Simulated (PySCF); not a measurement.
# C₆H₁₀FO+: a tour of settings

Which settings matter for C₆H₁₀FO+ (`COC[C+](C)/C=C/F`)?

The runs use PySCF 2.14.0, with density-fitted response routines of our own; the level of theory stands in each step. All values are computed, except where a source is named. Atoms are numbered from 0 throughout.

## 1. The molecule as given

18 atoms, charge 1, multiplicity 1; geometry from: GFN2-xTB.

Bonds of the start (Å): C0–O1 1.42, O1–C2 1.38, C2–C3 1.47, C3–C4 1.47, C3–C5 1.40, C5–C6 1.36, C6–F7 1.30, C0–H8 1.09, C0–H9 1.09, C0–H10 1.09, C2–H11 1.11, C2–H12 1.11, C4–H13 1.09, C4–H14 1.09, C4–H15 1.09, C5–H16 1.09, C6–H17 1.08.

## 2. Indirect couplings: PBE0/6-31++G**

The job: settings as JSON, then the geometry in Å.

```
{"job": {"kind": "j", "xc": "PBE0", "basis": "6-31++G**", "grid": 3}, "charge": 1, "multiplicity": 1}
C      2.459446    -1.195988    -0.143198
O      1.059250    -0.949297    -0.136893
C      0.710792     0.371419    -0.362881
C     -0.726055     0.673665    -0.395813
C     -1.105862     2.070625    -0.638798
C     -1.755755    -0.261220    -0.214913
C     -1.596307    -1.591014     0.031999
F     -2.640137    -2.346772     0.176534
H      2.578131    -2.256288     0.064189
H      2.895980    -0.966064    -1.118264
H      2.966603    -0.615971     0.631557
H      1.162135     1.037809     0.402153
H      1.142387     0.739090    -1.317071
H     -0.255033     2.734541    -0.764073
H     -1.731562     2.436402     0.180222
H     -1.745420     2.134341    -1.523738
H     -2.775210     0.106240    -0.274295
H     -0.652142    -2.115200     0.126867
```

Method: PBE0/6-31++G** indirect spin-spin coupling, non-relativistic, gas phase.

Started as:

```sh
$ OMP_NUM_THREADS=1 python probes_run.py task.json out
```

One launch serves the whole session: the jobs run in the order shown.

Output:

```text
coarse grid: 14888 points
cycle   1  E = -408.9320343113  dE =  1.352e+00  |g| = 6.341e-01  |ddm| = 6.250e+00
cycle   2  E = -408.7351251303  dE =  1.969e-01  |g| = 1.147e+00  |ddm| = 4.006e+00
cycle   3  E = -409.0082186428  dE = -2.731e-01  |g| = 1.799e-01  |ddm| = 1.897e+00
cycle   4  E = -409.0145986385  dE = -6.380e-03  |g| = 6.850e-02  |ddm| = 4.934e-01
cycle   5  E = -409.0155109911  dE = -9.124e-04  |g| = 2.565e-02  |ddm| = 1.910e-01
cycle   6  E = -409.0156576790  dE = -1.467e-04  |g| = 9.050e-03  |ddm| = 7.154e-02
cycle   7  E = -409.0156791401  dE = -2.146e-05  |g| = 2.937e-03  |ddm| = 2.937e-02
cycle   8  E = -409.0156814024  dE = -2.262e-06  |g| = 8.058e-04  |ddm| = 8.016e-03
final grid: 211136 points
cycle   9  E = -408.9593160521  dE = -3.417e-05  |g| = 1.095e-02  |ddm| = 1.487e-01
cycle  10  E = -408.9592921236  dE =  2.393e-05  |g| = 1.585e-02  |ddm| = 3.563e-02
cycle  11  E = -408.9593414485  dE = -4.932e-05  |g| = 2.284e-03  |ddm| = 2.495e-02
cycle  12  E = -408.9593426210  dE = -1.172e-06  |g| = 3.469e-04  |ddm| = 4.292e-03
cycle  13  E = -408.9593426481  dE = -2.717e-08  |g| = 1.487e-04  |ddm| = 1.020e-03
cycle  14  E = -408.9593426541  dE = -5.951e-09  |g| = 1.886e-05  |ddm| = 4.158e-04
cycle  15  E = -408.9593426542  dE = -8.549e-11  |g| = 7.021e-06  |ddm| = 6.860e-05
converged SCF energy = -408.9593426542

Indirect spin-spin couplings (Hz)
  i      j    bonds     total        FC       PSO       DSO        SD
  0 C    1 O    1      8.933    10.255    -1.200    -0.122         -
  0 C    2 C    2     -0.828    -0.572    -0.227    -0.030         -
  0 C    3 C    3      4.337     4.390     0.024    -0.077         -
  0 C    6 C    5      0.203     0.218     0.010    -0.025         -
  0 C    8 H    1    163.864   163.117     0.054     0.693         -
  0 C    9 H    1    157.285   156.466     0.094     0.726         -
  0 C   10 H    1    157.303   156.479     0.098     0.726         -
  0 C   11 H    3      1.579     1.583     0.011    -0.015         -
  0 C   12 H    3      1.830     1.826    -0.001     0.005         -
  1 O    2 C    1      9.435     8.813     0.774    -0.152         -
  1 O    3 C    2     -5.073    -6.333     1.279    -0.019         -
  1 O    4 C    3     -1.314    -1.556     0.208     0.035         -
  1 O    5 C    3      1.010     0.981     0.052    -0.023         -
  1 O    6 C    4     -9.567    -9.408    -0.097    -0.062         -
  1 O    7 F    5    -10.333    -5.846    -3.106     0.053    -1.434
  1 O    8 H    2    -10.495    -9.883    -0.663     0.051         -
  1 O    9 H    2     -1.514    -1.119    -0.516     0.121         -
  1 O   10 H    2     -1.422    -1.019    -0.526     0.122         -
  1 O   11 H    2     -0.159     0.264    -0.506     0.083         -
  1 O   12 H    2     -0.179     0.248    -0.512     0.084         -
  1 O   14 H    4     -1.016    -1.084    -0.072     0.140         -
  1 O   15 H    4     -0.986    -1.053    -0.072     0.139         -
  1 O   16 H    4      0.327     0.258    -0.099     0.169         -
  1 O   17 H    5      2.908     2.554     0.810    -0.456         -
  2 C    3 C    1     59.937    63.224    -3.574     0.288         -
  2 C    4 C    2      3.816     3.978    -0.180     0.018         -
  2 C    5 C    2      0.309     0.667    -0.370     0.012         -
  2 C    6 C    3     -1.397    -1.282    -0.150     0.035         -
  2 C    7 F    4     -2.962    -3.083    -0.196    -0.227     0.543
  2 C    8 H    3     11.205    11.429     0.356    -0.580         -
  2 C    9 H    3      1.478     1.514    -0.026    -0.009         -
  2 C   10 H    3      1.738     1.767    -0.034     0.006         -
  2 C   11 H    1    157.885   156.655     0.090     1.140         -
  2 C   12 H    1    157.829   156.599     0.089     1.141         -
  2 C   13 H    3      5.860     5.730    -0.109     0.240         -
  2 C   14 H    3      2.468     2.559     0.159    -0.249         -
  2 C   15 H    3      2.412     2.501     0.156    -0.246         -
  2 C   16 H    3      4.745     4.953     0.188    -0.396         -
  2 C   17 H    4      0.574     0.611    -0.130     0.092         -
  3 C    4 C    1     51.678    54.573    -3.114     0.219         -
  3 C    5 C    1     71.310    77.177    -6.136     0.269         -
  3 C    6 C    2      8.668     7.732     0.917     0.019         -
  3 C    7 F    3     48.904    17.472    15.732    -0.290    15.989
  3 C    8 H    4      0.488     0.633     0.157    -0.301         -
  3 C    9 H    4     -0.232    -0.148     0.121    -0.205         -
  3 C   10 H    4     -0.221    -0.136     0.126    -0.211         -
  3 C   11 H    2      1.410     1.659    -0.323     0.075         -
  3 C   12 H    2      1.240     1.503    -0.335     0.071         -
  3 C   13 H    2     -4.493    -3.576    -0.770    -0.147         -
  3 C   14 H    2     -5.444    -5.193    -0.170    -0.081         -
  3 C   15 H    2     -5.401    -5.165    -0.158    -0.078         -
  3 C   16 H    2     -3.063    -1.607    -1.272    -0.184         -
  3 C   17 H    3     -1.676    -1.320    -0.394     0.038         -
  4 C    5 C    2      0.665     0.925    -0.265     0.005         -
  4 C    6 C    3      3.742     3.409     0.392    -0.058         -
  4 C    7 F    4      1.212    -1.745     1.896    -0.214     1.274
  4 C   11 H    3     -0.262    -0.247    -0.082     0.067         -
  4 C   12 H    3     -0.195    -0.179    -0.084     0.069         -
  4 C   13 H    1    152.492   151.063     0.762     0.667         -
  4 C   14 H    1    144.380   142.801     0.901     0.678         -
  4 C   15 H    1    144.085   142.500     0.905     0.679         -
  4 C   16 H    3      4.497     4.539    -0.152     0.111         -
  4 C   17 H    4      0.235     0.284     0.229    -0.279         -
  5 C    6 C    1     83.855    90.096    -6.509     0.268         -
  5 C    7 F    2      9.604    24.635   -17.587    -0.171     2.727
  5 C   10 H    5     -0.152    -0.052     0.118    -0.219         -
  5 C   11 H    3      0.143     0.299     0.119    -0.275         -
  5 C   12 H    3      0.259     0.417     0.120    -0.277         -
  5 C   13 H    3      8.688     8.905     0.206    -0.423         -
  5 C   14 H    3      2.241     2.370    -0.198     0.068         -
  5 C   15 H    3      2.213     2.345    -0.197     0.065         -
  5 C   16 H    1    173.072   171.890     0.162     1.019         -
  5 C   17 H    2     10.956    11.909    -0.629    -0.325         -
  6 C    7 F    1   -306.429  -212.402   -80.913     0.758   -13.871
  6 C    8 H    6      0.189     0.176    -0.010     0.023         -
  6 C    9 H    6      0.181     0.229     0.080    -0.128         -
  6 C   10 H    6      0.215     0.267     0.085    -0.137         -
  6 C   11 H    4      6.258     6.336     0.091    -0.169         -
  6 C   12 H    4      6.037     6.116     0.096    -0.175         -
  6 C   13 H    4      1.888     1.901     0.271    -0.284         -
  6 C   14 H    4      4.006     4.013     0.169    -0.176         -
  6 C   15 H    4      4.084     4.092     0.171    -0.179         -
  6 C   16 H    2     -7.038    -5.811    -0.989    -0.238         -
  6 C   17 H    1    216.431   216.086    -0.748     1.093         -
  7 F    9 H    7     -0.280     0.154     0.352    -0.742    -0.043
  7 F   10 H    7     -0.253     0.192     0.364    -0.764    -0.046
  7 F   11 H    5     12.486    13.219     0.344    -1.053    -0.024
  7 F   12 H    5     12.186    12.922     0.354    -1.057    -0.033
  7 F   13 H    5      0.313     0.763     0.804    -1.033    -0.221
  7 F   14 H    5      9.218     9.594     0.531    -0.584    -0.323
  7 F   15 H    5      9.354     9.759     0.533    -0.588    -0.350
  7 F   16 H    3     11.989    18.151    -5.197    -0.023    -0.942
  7 F   17 H    2     58.420    66.928    -7.264    -1.653     0.409
  8 H    9 H    2    -15.687   -14.970     1.938    -2.655         -
  8 H   10 H    2    -15.746   -15.027     1.934    -2.654         -
  8 H   11 H    4     -0.951    -0.377     1.199    -1.772         -
  8 H   12 H    4     -0.956    -0.371     1.222    -1.807         -
  8 H   13 H    6     -0.174     0.092     0.646    -0.912         -
  8 H   14 H    6     -0.241     0.046     0.655    -0.942         -
  8 H   15 H    6     -0.227     0.060     0.655    -0.942         -
  8 H   16 H    6     -0.311     0.037     0.731    -1.078         -
  8 H   17 H    7      0.271    -0.018    -0.731     1.021         -
  9 H   10 H    2    -11.546   -10.900     1.944    -2.591         -
  9 H   12 H    4      0.343    -0.117    -1.068     1.528         -
  9 H   16 H    6     -0.325     0.020     0.729    -1.074         -
  9 H   17 H    7     -0.221    -0.071     0.397    -0.547         -
 10 H   11 H    4      0.198    -0.261    -1.061     1.519         -
 10 H   16 H    6     -0.323     0.027     0.742    -1.092         -
 10 H   17 H    7     -0.240    -0.081     0.421    -0.579         -
 11 H   12 H    2    -44.216   -44.165     1.170    -1.220         -
 11 H   13 H    4      0.261    -0.191    -0.915     1.368         -
 11 H   14 H    4      4.934     5.028     0.175    -0.270         -
 11 H   15 H    4      6.389     6.845     1.074    -1.530         -
 11 H   16 H    4     -0.667    -0.162     0.996    -1.501         -
 11 H   17 H    5     -3.850    -3.599     0.591    -0.843         -
 12 H   13 H    4      0.271    -0.183    -0.920     1.374         -
 12 H   14 H    4      6.262     6.719     1.073    -1.530         -
 12 H   15 H    4      4.748     4.837     0.163    -0.252         -
 12 H   16 H    4     -0.469     0.034     0.991    -1.494         -
 12 H   17 H    5     -3.750    -3.483     0.627    -0.894         -
 13 H   14 H    2    -15.831   -15.225     2.038    -2.645         -
 13 H   15 H    2    -16.052   -15.448     2.035    -2.639         -
 13 H   17 H    5     -0.275     0.060     0.737    -1.072         -
 14 H   15 H    2    -30.669   -30.318     1.881    -2.232         -
 14 H   16 H    4     -0.316    -0.646    -0.699     1.029         -
 14 H   17 H    5     -2.665    -2.333     0.703    -1.034         -
 15 H   16 H    4     -0.336    -0.665    -0.698     1.027         -
 15 H   17 H    5     -2.705    -2.370     0.712    -1.047         -
 16 H   17 H    3      8.701     9.964     1.691    -2.954         -
```

Wall time 39 s (1 thread of Intel Xeon 6975P-C, shared host); peak memory 0.88 GiB.

This basis has no tight s functions, so the Fermi-contact terms are rough.

Beyond four bonds or across contacts, the largest of 1 Hz or more: F7–H11 12.5 Hz, F7–H12 12.2 Hz, O1–F7 -10.3 Hz, F7–H15 9.4 Hz.

Couplings of 1 Hz or more over one to four bonds, nine at most for each number, with means over like pairs (isotopes 13C, 19F, 1H, 17O):

```tsv
pair	bonds	J (Hz)	Fermi contact (Hz)	dihedral (°)
C6–F7	1	-306.4	-212.4	–
C6–H17	1	216.4	216.1	–
C5–H16	1	173.1	171.9	–
C0–H8	1	159.5	158.7	–
C2–H11	1	157.9	156.6	–
C4–H13	1	147.0	145.5	–
C5–C6	1	83.9	90.1	–
C3–C5	1	71.3	77.2	–
C2–C3	1	59.9	63.2	–
F7–H17	2	58.4	66.9	–
H11–H12	2	-44.2	-44.2	–
H13–H14	2	-20.9	-20.3	–
H8–H9	2	-14.3	-13.6	–
C5–H17	2	11.0	11.9	–
C5–F7	2	9.6	24.6	–
C3–C6	2	8.7	7.7	–
C6–H16	2	-7.0	-5.8	–
C3–H13	2	-5.1	-4.6	–
C3–F7	3	48.9	17.5	-180
F7–H16	3	12.0	18.2	0
H16–H17	3	8.7	10.0	-180
C2–H8	3	4.8	4.9	–
C2–H16	3	4.7	5.0	-179
C4–H16	3	4.5	4.5	1
C5–H13	3	4.4	4.5	–
C0–C3	3	4.3	4.4	179
C4–C6	3	3.7	3.4	-179
O1–C6	4	-9.6	-9.4	–
C6–H11	4	6.1	6.2	–
H11–H13	4	3.8	3.8	–
C6–H13	4	3.3	3.3	–
C2–F7	4	-3.0	-3.1	–
C4–F7	4	1.2	-1.7	–
```

Means hide unlike values in this fixed geometry: H13–H14 from -30.7 to -15.8 Hz; C2–H8 from 1.5 to 11.2 Hz; C5–H13 from 2.2 to 8.7 Hz. They hold only if the pairs exchange fast.

The spin-dipole term was solved for some atoms only; pairs without it lack that part.

The response was solved for the nuclei of C, F, H alone, so couplings that need other nuclei can be missing.

Quadrupole couplings from the field gradients of the same density:

```tsv
atom	isotope	eQq/h (MHz)	η
O1	17O	-10.8	0.96
```

## 3. Nuclear shieldings: B97-D/pcSseg-1

Settings changed since step 2:

```diff
@@ -1,2 +1,2 @@
-{"job": {"kind": "j", "xc": "PBE0", "basis": "6-31++G**", "grid": 3}, "charge": 1, "multiplicity": 1}
+{"job": {"kind": "nmr", "xc": "B97-D", "basis": "pcSseg-1", "pop": false, "scf": {"conv": 1e-08}}, "charge": 1, "multiplicity": 1}
 C      2.459446    -1.195988    -0.143198
```

Level: GIAO B97-D/pcSseg-1 NMR shielding, non-relativistic, gas phase.

Output:

```text
final grid: 143784 points
cycle   1  E = -408.9643982296  dE =  1.116e+00  |g| = 7.989e-01  |ddm| = 3.773e+00
cycle   2  E = -407.1755467167  dE =  1.789e+00  |g| = 2.422e+00  |ddm| = 2.465e+00
cycle   3  E = -408.9847878724  dE = -1.809e+00  |g| = 6.794e-01  |ddm| = 2.328e+00
cycle   4  E = -409.0752567013  dE = -9.047e-02  |g| = 2.127e-01  |ddm| = 5.581e-01
cycle   5  E = -409.0812438541  dE = -5.987e-03  |g| = 1.664e-01  |ddm| = 2.501e-01
cycle   6  E = -409.0855475825  dE = -4.304e-03  |g| = 6.616e-02  |ddm| = 1.779e-01
cycle   7  E = -409.0863293479  dE = -7.818e-04  |g| = 3.779e-02  |ddm| = 8.871e-02
cycle   8  E = -409.0867345501  dE = -4.052e-04  |g| = 9.658e-03  |ddm| = 4.071e-02
cycle   9  E = -409.0867615910  dE = -2.704e-05  |g| = 2.699e-03  |ddm| = 1.180e-02
cycle  10  E = -409.0867633125  dE = -1.722e-06  |g| = 6.360e-04  |ddm| = 2.646e-03
cycle  11  E = -409.0867634277  dE = -1.152e-07  |g| = 1.751e-04  |ddm| = 8.399e-04
cycle  12  E = -409.0867634346  dE = -6.855e-09  |g| = 5.281e-05  |ddm| = 1.827e-04
converged SCF energy = -409.0867634346

GIAO shielding tensors (ppm)
atom      isotropic    diamagn.    paramagn.     s11        s22        s33       span
  0 C      117.376     242.751    -125.376     84.510     88.313    179.304     94.793
  1 O      248.640     402.039    -153.399    198.610    269.922    277.388     78.778
  2 C       89.643     251.068    -161.425     60.043     73.672    135.215     75.172
  3 C      -52.179     264.025    -316.203   -184.045   -120.368    147.877    331.922
  4 C      148.199     246.989     -98.789    122.941    152.783    168.874     45.933
  5 C       53.421     253.701    -200.280    -19.602     41.688    138.175    157.777
  6 C      -19.949     255.943    -275.893   -127.317    -12.175     79.644    206.961
  7 F      104.320     468.940    -364.619    -98.596      1.620    409.937    508.533
  8 H       27.277      28.038      -0.761     23.659     25.258     32.914      9.255
  9 H       27.818      27.750       0.068     24.562     25.315     33.577      9.015
 10 H       27.827      28.393      -0.566     24.622     25.281     33.577      8.955
 11 H       25.980      31.726      -5.746     22.203     25.645     30.093      7.890
 12 H       26.017      30.670      -4.654     22.267     25.636     30.147      7.880
 13 H       29.042      29.221      -0.179     25.156     29.058     32.911      7.755
 14 H       28.344      27.290       1.054     24.894     26.714     33.425      8.531
 15 H       28.344      26.387       1.956     24.920     26.684     33.427      8.507
 16 H       24.449      30.399      -5.950     21.927     22.623     28.798      6.871
 17 H       21.366      32.291     -10.925     16.292     18.915     28.892     12.600
```

Run time: 25 s. Hardware: 1 thread of Intel Xeon 6975P-C, shared host; peak memory 0.77 GiB.

The references, computed at this level on geometries of the same kind, shield at (ppm): 1H TMS 31.85, 13C TMS 181.8, 19F CFCl3 148.0, 17O H2O 332.1. Their shielding less the atom's gives the shift. The references are single molecules in the gas phase, so shifts against H2O, NH3, PH3, H3PO4 or CFCl3 are not on the usual liquid scales and can be off by tens of ppm. Atoms listed in one row are averaged.

```tsv
atoms	environment	σ (ppm)	δ (ppm)
C3	carbocation centre	-52.2	233.9
C6	alkene CH bonded to F	-19.9	201.7
C5	alkene CH	53.4	128.3
C2	sp3 CH2 bonded to O	89.6	92.1
C0	methyl carbon bonded to O	117.4	64.4
C4	methyl carbon	148.2	33.6
H17	hydrogen on an alkene CH bonded to F	21.37	10.48
H16	hydrogen on an alkene CH	24.45	7.40
H11, H12	hydrogen on an sp3 CH2 bonded to O	26.00	5.85
H8, H9, H10	hydrogen on a methyl carbon bonded to O	27.64	4.21
H13, H14, H15	hydrogen on a methyl carbon	28.58	3.27
O1	ether oxygen	248.6	83.5
F7	vinylic fluorine	104.3	43.7
```

## 4. Excited states and response: mPW1PW91/def2-SVPD

Settings changed since step 3:

```diff
@@ -1,2 +1,2 @@
-{"job": {"kind": "nmr", "xc": "B97-D", "basis": "pcSseg-1", "pop": false, "scf": {"conv": 1e-08}}, "charge": 1, "multiplicity": 1}
+{"job": {"kind": "uv", "xc": "mPW1PW91", "basis": "def2-SVPD", "nstates": 12, "ntriplets": 5, "tda": true, "grid": 0, "scf": {"max_cycle": 90}}, "charge": 1, "multiplicity": 1}
 C      2.459446    -1.195988    -0.143198
```

Level: TDA mPW1PW91/def2-SVPD, vertical, gas phase, core orbitals frozen in the response.

Output:

```text
final grid: 14888 points
cycle   1  E = -408.8686913014  dE =  1.288e+00  |g| = 6.580e-01  |ddm| = 8.358e+00
cycle   2  E = -408.6428464950  dE =  2.258e-01  |g| = 1.216e+00  |ddm| = 2.672e+00
cycle   3  E = -408.9480069976  dE = -3.052e-01  |g| = 1.943e-01  |ddm| = 1.752e+00
cycle   4  E = -408.9554396764  dE = -7.433e-03  |g| = 7.397e-02  |ddm| = 4.688e-01
cycle   5  E = -408.9564817983  dE = -1.042e-03  |g| = 2.802e-02  |ddm| = 1.835e-01
cycle   6  E = -408.9566560717  dE = -1.743e-04  |g| = 9.677e-03  |ddm| = 7.625e-02
cycle   7  E = -408.9566803287  dE = -2.426e-05  |g| = 3.186e-03  |ddm| = 2.488e-02
cycle   8  E = -408.9566829694  dE = -2.641e-06  |g| = 8.941e-04  |ddm| = 7.966e-03
cycle   9  E = -408.9566831937  dE = -2.243e-07  |g| = 3.463e-04  |ddm| = 2.340e-03
cycle  10  E = -408.9566832289  dE = -3.520e-08  |g| = 1.118e-04  |ddm| = 9.510e-04
cycle  11  E = -408.9566832326  dE = -3.757e-09  |g| = 3.092e-05  |ddm| = 3.168e-04
cycle  12  E = -408.9566832328  dE = -1.971e-10  |g| = 1.880e-05  |ddm| = 1.318e-04
converged SCF energy = -408.9566832328

Static polarisability (au): isotropic 80.155, principal 51.619 87.785 101.060

Singlet excitations
state   eV       nm        f      main configurations
  1   3.1793    390.0   0.05400   H->L 0.99
  2   4.3453    285.3   0.00035   H-2->L 0.96
  3   5.5349    224.0   0.00084   H-3->L 0.90
  4   5.6923    217.8   0.63022   H-1->L 0.90
  5   5.9721    207.6   0.00044   H-5->L 0.93
  6   6.5988    187.9   0.08633   H-4->L 0.98
  7   6.9439    178.6   0.00209   H-6->L 0.67, H-8->L 0.28
  8   7.0779    175.2   0.06074   H->L+1 0.95
  9   7.1556    173.3   0.00304   H-8->L 0.68, H-6->L 0.23
 10   7.5539    164.1   0.00005   H-9->L 0.90
 11   7.7818    159.3   0.01293   H->L+2 0.85, H->L+3 0.09
 12   7.8698    157.5   0.04937   H-7->L 0.94

Triplet excitations (Tamm-Dancoff, eV): 2.7043 2.9690 4.1543 5.2744 5.6152
```

Wall time 22 s (1 thread of Intel Xeon 6975P-C, shared host); peak memory 1 GiB.

The run ended normally, but its values are not to be used for the molecule: grid level 0 is too coarse. 

(Continued in part 2 of 2.)
